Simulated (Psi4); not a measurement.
**C2H6Ga (SMILES C[Ga]C) at U-wB97X/6-31G(d) (spherical functions)**

What is the vertical ionisation energy of C2H6Ga at U-wB97X/6-31G* (spherical functions)? 

The results are computed with Psi4 1.11.

**1. Starting point**

C2H6Ga has 9 atoms, charge 0, and is taken as a doublet. As SMILES, `C[Ga]C`. The coordinates come from a PBE0-D4/def2-TZVP relaxation.

Bond lengths: C1–Ga2 1.998 Å, Ga2–C3 1.998 Å, C1–H4 1.095 Å, C1–H5 1.095 Å, C1–H6 1.089 Å, C3–H7 1.089 Å, C3–H8 1.095 Å, C3–H9 1.095 Å. Some angles: C1–Ga2–C3 118.1°, Ga2–C1–H4 108.6°, Ga2–C1–H5 108.9°, Ga2–C1–H6 113.3°, Ga2–C3–H7 113.3°, Ga2–C3–H8 108.8°, Ga2–C3–H9 108.7°, H4–C1–H5 107.9°, H4–C1–H6 109.0°, H5–C1–H6 109.1°.

**2. Energy and gradient at U-wB97X/6-31G(d) (spherical functions)**

calc.dat

```
memory 2200 mb

molecule {
  0 2
  C     -1.246620     1.163020     0.175280
  Ga     0.456630     0.385560     0.873010
  C      1.273950    -1.139610    -0.126050
  H     -2.014290     0.382510     0.177460
  H     -1.092470     1.479700    -0.861100
  H     -1.602690     2.011340     0.758180
  H      2.201980    -1.496820     0.318200
  H      1.469380    -0.822030    -1.155250
  H      0.554120    -1.963680    -0.159730
  units angstrom
  symmetry c1
}

set {
  basis                6-31G*
  reference            uks
  puream               true
  e_convergence        1e-09
  d_convergence        1e-08
  scf_type             pk
  dft_radial_points    99
  dft_spherical_points 590
  maxiter              100
}

E, wfn = gradient('wb97x', return_wfn=True)
oeprop(wfn, 'LOWDIN_CHARGES', 'DIPOLE', 'MAYER_INDICES', title='WB97X')
print_variables()
```

Started as:

```bash
$ psi4 -i calc.dat -o calc.out -n 1
```

calc.out:

```text
[...]
  Running in c1 symmetry.
[...]
  Nuclear repulsion =  167.444230096275078
[...]
  Multiplicity = 2
[...]
  Nalpha       = 25
  Nbeta        = 24
[...]
    Number of basis functions: 72
[...]
   @UKS iter   1: -2002.50284411186158   -2.41763e+00   4.06887e-02 DIIS/ADIIS
[...]
   @UKS iter  14: -2004.37598179849306   -4.54747e-12   6.02884e-09 DIIS
[...]
   @S^2 Observed:                7.531411780E-01
[...]
    Orbital Energies [Eh]
    ---------------------
    Alpha Occupied:
       1A   -372.354381     2A    -45.952790     3A    -40.710518
       4A    -40.708150     5A    -40.706450     6A    -10.240580
       7A    -10.240567     8A     -5.596987     9A     -3.888005
      10A     -3.880193    11A     -3.875423    12A     -0.927576
      13A     -0.923729    14A     -0.921654    15A     -0.920468
      16A     -0.916406    17A     -0.809052    18A     -0.794189
      19A     -0.509521    20A     -0.503705    21A     -0.497051
      22A     -0.494319    23A     -0.493469    24A     -0.369545
      25A     -0.250497
    Alpha Virtual:
[...]
  @UKS Final Energy: -2004.37598179849306
   => Energetics <=
    Nuclear Repulsion Energy =            167.4442300962750778
    One-Electron Energy =               -3122.9117862440175486
    Two-Electron Energy =                1019.0540049047993989
    DFT Exchange-Correlation Energy =     -67.9624305555499149
    Empirical Dispersion Energy =           0.0000000000000000
    VV10 Nonlocal Energy =                  0.0000000000000000
    Total Energy =                      -2004.3759817984928304
[...]
  -Total Gradient:
     Atom            X                  Y                   Z
    ------   -----------------  -----------------  -----------------
       1       -0.001737492096     0.001099587537    -0.000475577722
       2        0.000082680716     0.000060949026     0.000206589949
       3        0.001148579792    -0.001581641994    -0.000791122568
       4        0.001197104445     0.001116757035    -0.000142998508
       5       -0.000277270854    -0.000647462647     0.001509272976
       6        0.000533233536    -0.001411962340    -0.001019797031
       7       -0.001542658501     0.000542693600    -0.000799324099
       8       -0.000449702110    -0.000522128493     0.001499969590
       9        0.001011916478     0.001301196984    -0.000082146905
[...]
 Multipole Moments:
 ------------------------------------------------------------------------------------
     Multipole            Electronic (a.u.)      Nuclear  (a.u.)        Total (a.u.)
 ------------------------------------------------------------------------------------
 L = 1.  Multiply by 2.5417464519 to convert [e a0] to [Debye]
 Dipole X            :          3.0166755           -3.1510361           -0.1343606
 Dipole Y            :          2.5473579           -2.6608883           -0.1135305
 Dipole Z            :          5.7653795           -6.0217799           -0.2564004
 Magnitude           :                                                    0.3109391
[...]
```

It took 47 s on 1 thread of AMD EPYC 7R43 (Zen 3), shared host; peak memory 1.1 GiB.

**3. The singlet cation at the same level**

input.json

```json
{
  "schema_name": "qcschema_input",
  "schema_version": 1,
  "molecule": {
    "schema_name": "qcschema_molecule",
    "schema_version": 2,
    "symbols": ["C", "Ga", "C", "H", "H", "H", "H", "H", "H"],
    "geometry": [-2.35577038, 2.19778928, 0.3312312, 0.86290564, 0.7286028, 1.6497498, 2.4074166, -2.15355079, -0.23819998, -3.80645644, 0.72283914, 0.3353508, -2.0644691, 2.79622775, -1.62724317, -3.02864516, 3.80088174, 1.43275255, 4.16113913, -2.82857986, 0.60131085, 2.77672577, -1.55341157, -2.18310611, 1.04713504, -3.7108174, -0.30184595],
    "molecular_charge": 1,
    "molecular_multiplicity": 1,
    "fix_symmetry": "c1"
  },
  "driver": "gradient",
  "model": {
    "method": "wb97x",
    "basis": "6-31G*"
  },
  "keywords": {
    "puream": true,
    "e_convergence": 1e-09,
    "d_convergence": 1e-08,
    "scf_type": "pk",
    "dft_radial_points": 99,
    "dft_spherical_points": 590
  }
}
```

Started as:

```bash
$ psi4 --qcschema input.json -n 1 --memory 2200MB
```

stdout:

```text
[...]
  Running in c1 symmetry.
[...]
  Nuclear repulsion =  167.444230213032398
[...]
  Multiplicity = 1
[...]
  Nalpha       = 24
  Nbeta        = 24
[...]
    Number of basis functions: 72
[...]
   @RKS iter   1: -2002.41625110630594   -2.33104e+00   4.00944e-02 DIIS/ADIIS
[...]
   @RKS iter  12: -2004.12222406310502   -2.72848e-12   5.94531e-09 DIIS
[...]
    Orbital Energies [Eh]
    ---------------------
    Doubly Occupied:
       1A   -372.641614     2A    -46.238145     3A    -40.995604
       4A    -40.994825     5A    -40.991027     6A    -10.463384
       7A    -10.463363     8A     -5.882072     9A     -4.170933
      10A     -4.169504    11A     -4.157434    12A     -1.210308
      13A     -1.209774    14A     -1.204715    15A     -1.200413
      16A     -1.199515    17A     -1.019577    18A     -1.003179
      19A     -0.725325    20A     -0.708620    21A     -0.705739
      22A     -0.697481    23A     -0.697028    24A     -0.583476
[...]
  @RKS Final Energy: -2004.12222406310502
   => Energetics <=
    Nuclear Repulsion Energy =            167.4442302130323981
    One-Electron Energy =               -3110.4278278885722102
    Two-Electron Energy =                1006.6958921569907943
    DFT Exchange-Correlation Energy =     -67.8345185445560048
    Empirical Dispersion Energy =           0.0000000000000000
    VV10 Nonlocal Energy =                  0.0000000000000000
    Total Energy =                      -2004.1222240631050227
[...]
 Multipole Moments:
 ------------------------------------------------------------------------------------
     Multipole            Electronic (a.u.)      Nuclear  (a.u.)        Total (a.u.)
 ------------------------------------------------------------------------------------
 L = 1.  Multiply by 2.5417464519 to convert [e a0] to [Debye]
 Dipole X            :          3.2463606           -3.1510361            0.0953245
 Dipole Y            :          2.7408118           -2.6608883            0.0799235
 Dipole Z            :          6.2086251           -6.0217799            0.1868452
 Magnitude           :                                                    0.2244675
[...]
  -Total Gradient:
     Atom            X                  Y                   Z
    ------   -----------------  -----------------  -----------------
       1       -0.001336274082    -0.015196849806    -0.019744268208
       2        0.024914197681     0.020984466969     0.048057918134
       3       -0.017623217514    -0.000685863539    -0.017601507528
       4       -0.004471127368     0.005493284692    -0.005226872280
       5       -0.009502788991     0.000496375184    -0.000372032371
       6        0.003391896530    -0.001813815416     0.001135690754
       7       -0.001909999943     0.003058180366     0.001758994758
       8        0.001053877274    -0.009026350416    -0.001718428638
       9        0.005411696994    -0.003385015703    -0.006464115373
[...]
```

It took 33 s on 1 thread of AMD EPYC 7R43 (Zen 3), shared host; peak memory 1.1 GiB.

**4. What came out**

Level: U-wB97X/6-31G* (spherical functions).

```
                                          quantity           value
                      doublet C2H6Ga: total energy  -2004.37598 Eh
                     doublet C2H6Ga: dipole moment          0.79 D
doublet C2H6Ga: HOMO energy (highest over α and β)        -6.82 eV
 doublet C2H6Ga: LUMO energy (lowest over α and β)        -0.44 eV
                              doublet C2H6Ga: ⟨S²⟩           0.753
          doublet C2H6Ga: largest force on an atom      0.109 eV/Å
                      singlet cation: total energy  -2004.12222 Eh
                       singlet cation: HOMO energy       -15.88 eV
                       singlet cation: LUMO energy        -7.04 eV
                     singlet cation: HOMO–LUMO gap         8.84 eV
          singlet cation: largest force on an atom      2.985 eV/Å
vertical ionisation energy (to the singlet cation)        6.905 eV
```

What this shows: The vertical ionisation energy comes to 6.91 eV (159 kcal/mol). 
